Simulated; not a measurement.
# ScPdSi: the cost of one run

Computed with an electronic-structure code (DFT r²SCAN, scalar-relativistic, plane waves, PAW (the target; the first runs use scalar-relativistic PBE), unless a step's input says otherwise).

### Step 1. The structure to begin with

It takes space group Pnma (No. 62, orthorhombic). The conventional cell has a = 6.587 Å, b = 4.069 Å, c = 7.424 Å, α = 90.00°, β = 90.00°, γ = 90.00°. Around Sc (site symmetry m) lie 5 Si at 2.86 to 2.87 Å and 6 Pd at 2.93 to 3.06 Å. Around Si (site symmetry m) lie 4 Pd at 2.45 to 2.57 Å and 5 Sc at 2.86 to 2.87 Å. Around Pd (site symmetry m) lie 4 Si at 2.45 to 2.57 Å.

As a file:

```
CELL_PARAMETERS angstrom
6.58713 0.00000 0.00000
0.00000 4.06862 0.00000
0.00000 0.00000 7.42381
ATOMIC_POSITIONS crystal
Sc 0.00921 0.25000 0.69354
Sc 0.50921 0.25000 0.80646
Sc 0.99079 0.75000 0.30646
Sc 0.49079 0.75000 0.19354
Si 0.28259 0.25000 0.39228
Si 0.78259 0.25000 0.10772
Si 0.71741 0.75000 0.60772
Si 0.21741 0.75000 0.89228
Pd 0.17067 0.25000 0.07240
Pd 0.67067 0.25000 0.42760
Pd 0.82933 0.75000 0.92760
Pd 0.32933 0.75000 0.57240
```

### Step 2. Relaxing cell and atoms (PBE, 4×6×4 mesh)

File input.yaml:

```yaml
crystal:
  lattice:
    - [6.58713221, 0.0, 0.0]
    - [0.0, 4.06862214, 0.0]
    - [0.0, 0.0, 7.42380896]
  atoms:
    - { symbol: Sc, position: [0.00921442, 0.25, 0.69354111] }
    - { symbol: Sc, position: [0.50921442, 0.25, 0.80645889] }
    - { symbol: Sc, position: [0.99078558, 0.75, 0.30645889] }
    - { symbol: Sc, position: [0.49078558, 0.75, 0.19354111] }
    - { symbol: Si, position: [0.28258682, 0.25, 0.39227914] }
    - { symbol: Si, position: [0.78258682, 0.25, 0.10772086] }
    - { symbol: Si, position: [0.71741318, 0.75, 0.60772086] }
    - { symbol: Si, position: [0.21741318, 0.75, 0.89227914] }
    - { symbol: Pd, position: [0.17067159, 0.25, 0.07239903] }
    - { symbol: Pd, position: [0.67067159, 0.25, 0.42760097] }
    - { symbol: Pd, position: [0.82932841, 0.75, 0.92760097] }
    - { symbol: Pd, position: [0.32932841, 0.75, 0.57239903] }
basis:
  ecutwfc: 420
  ecutrho_ratio: 4
kpoints:
  mp_grid: { grid: [4, 6, 4] }
hamiltonian:
  xc: pbe
scf:
  occupations: { method: gaussian, width: 0.05 }
output:
  forces: true
  stress: true
  eigenvalues: true
relax:
  f_tol: 0.03
  max_steps: 60
  cell: { stress_tol: 0.3 }
```

Run with:

```console
> dft run input.yaml --threads 4 --pin off --max-ram 10240MiB --backend cpu --events-out ev --progress --plain --runs-dir out
```

What time and memory should one allow on 4 threads of Intel Xeon Platinum 8488C (Sapphire Rapids), shared host?

About 40 s, with a peak of 1 GiB.
